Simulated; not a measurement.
Working through vertical energies of changing the electron count of CH6GeO3, SMILES [CH3][Ge]([OH])([OH])[OH]

Computed with the DFT code, driven from Python.

At the Python prompt:
```pycon
>>> import dft as az
>>> SETTINGS = {
...     "basis_set": "def2-SVPD",
...     "functional": "B3LYP",
... }
>>> def total_energy(molecule, charge=0, unpaired=0):
...     calc = molecule.calculation().basis(gaussian=SETTINGS["basis_set"]).functional(SETTINGS["functional"])
...     if charge:
...         calc = calc.charge(charge)
...     if unpaired:
...         calc = calc.spin("collinear", total=unpaired)
...     return calc.run(threads=1).report["free_energy_ev"]
...
>>> molecule = (
...     az.Crystal.molecule()
...     .atom("C", (-1.2081, 0.3437, 0.402))
...     .atom("Ge", (0.5896, -0.0733, 0.0016))
...     .atom("O", (1.474, -0.2042, 1.5207))
...     .atom("O", (1.3986, 1.2176, -1.0182))
...     .atom("O", (0.6536, -1.6407, -0.8838))
...     .atom("H", (-1.2913, 1.3726, 0.9291))
...     .atom("H", (-1.7957, 0.4765, -0.5561))
...     .atom("H", (-1.6706, -0.3869, 1.014))
...     .atom("H", (1.0543, -0.9121, 2.0757))
...     .atom("H", (0.7605, 1.2353, -1.8031))
...     .atom("H", (0.1005, -1.4854, -1.6612))
... )
>>> parent = total_energy(molecule, 0, 0)
>>> cation = total_energy(molecule, 1, 1)
>>> print(f"E(N)   = {parent:.5f} eV")
E(N)   = -63785.42604 eV
>>> print(f"E(N-1) = {cation:.5f} eV  (1 unpaired)")
E(N-1) = -63774.72604 eV  (1 unpaired)
>>> print(f"vertical ionisation energy {cation - parent:.3f} eV")
vertical ionisation energy 10.700 eV
>>> anion = total_energy(molecule, -1, 1)
>>> print(f"E(N+1) = {anion:.5f} eV  (1 unpaired)")
E(N+1) = -63785.08377 eV  (1 unpaired)
>>> print(f"vertical electron affinity {parent - anion:.3f} eV" + ("" if anion < parent else " (unbound in this basis)"))
vertical electron affinity -0.342 eV (unbound in this basis)
>>> print(f"fundamental gap IP - EA = {cation + anion - 2 * parent:.3f} eV")
fundamental gap IP - EA = 11.042 eV
```

At this unrelaxed geometry removing an electron costs 10.70 eV and an added one is unbound in this basis (by 0.34 eV).

Notes:
- Total energies depend on the basis set; only differences at equal settings carry meaning.
- The geometry is a force-field or estimated start, not a minimum of this method, and the basis set is short of its limit. All parts are taken at fixed geometry, without zero-point energy. At an unrelaxed start these energies can be a whole eV from those at the minimum, and a small affinity can change sign.
- b3lyp holds the VWN-RPA fit, as in Gaussian; the form of ORCA and Turbomole is b3lyp5.
- A negative electron affinity means that the anion is unbound here; its size hangs on the basis and tends to about zero as the basis grows, and so does its part in any gap built on it.
- Timing: 81 s on 1 thread of Arm Neoverse V2, on a shared host, peak memory 0.72 GiB.
